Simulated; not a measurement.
# VSe: the cost of one run

Program: an electronic-structure code. Level of theory: DFT r²SCAN + D3(BJ)-ATM, scalar-relativistic, plane waves, PAW. These are calculated values, not measurements.

1 further run of the same task is left out (set aside as unsound or not needed). Runs told in other sessions of the task aren't counted.

## 1. The system as given

It takes space group P6_3/mmc (No. 194, hexagonal). Conventional cell: a = 3.645 Å, b = 3.645 Å, c = 5.788 Å, α = 90.00°, β = 90.00°, γ = 120.00°. V (site symmetry -3m) has 6 Se at 2.55 Å and 2 V at 2.89 Å in its first shell of neighbours. Se (site symmetry -6m2) is surrounded by 6 V at 2.55 Å.

Coordinates:

```xyz
4
Lattice="3.6446 0.0000 0.0000 -1.8223 3.1563 0.0000 0.0000 0.0000 5.7880" Properties=species:S:1:pos:R:3 pbc="T T T"
V     0.0000    0.0000    0.0000
V     0.0000    0.0000    2.8940
Se    0.0000    2.1042    1.4470
Se    1.8223    1.0521    4.3410
```

At PBE, an earlier run found 5.71 GPa for this cell of 16.645 Å³/atom (8×8×4 mesh), metallic, spin moments in the atoms' spheres V 1.73 μB. The cell is compressed at this level.

## 2. At the given cell

input.yaml reads:

```yaml
crystal:
  lattice:
    - [3.6445922548, 0.0, 0.0]
    - [-1.8222961274, 3.1563094791, 0.0]
    - [0.0, 0.0, 5.7879536891]
  atoms:
    - { symbol: V, position: [0.0, 0.0, 0.0], spin: 1.91 }
    - { symbol: V, position: [0.0, 0.0, 0.5], spin: 1.91 }
    - { symbol: Se, position: [0.3333333333, 0.6666666667, 0.25] }
    - { symbol: Se, position: [0.6666666667, 0.3333333333, 0.75] }
basis:
  ecutwfc: 500
  ecutrho_ratio: 4
kpoints:
  mp_grid: { grid: [8, 8, 4] }
hamiltonian:
  xc: r2scan
  dispersion: d3bjatm
scf:
  occupations: { method: gaussian, width: 0.05 }
output:
  forces: true
  stress: true
  eigenvalues: true
  populations: true
magnetization:
  spin_polarized: true
relax:
  f_tol: 0.02
  max_steps: 40
  cell: { stress_tol: 0.2, fix: [volume] }
checkpoint:
  read: start.run
  write: ck
  compress: false
  write_wavefunctions: false
  write_every: 100000
```

start.run holds the state of a PBE run on this cell.

The run is started by

```
$ dft run input.yaml --threads 4 --pin off --max-ram 8192MiB --backend cpu --events-out ev --progress --plain --runs-dir out
```

Q: Estimate wall time and peak memory on 4 threads of Arm Neoverse V2, shared host.

About 20 s, with a peak of 0.65 GiB.
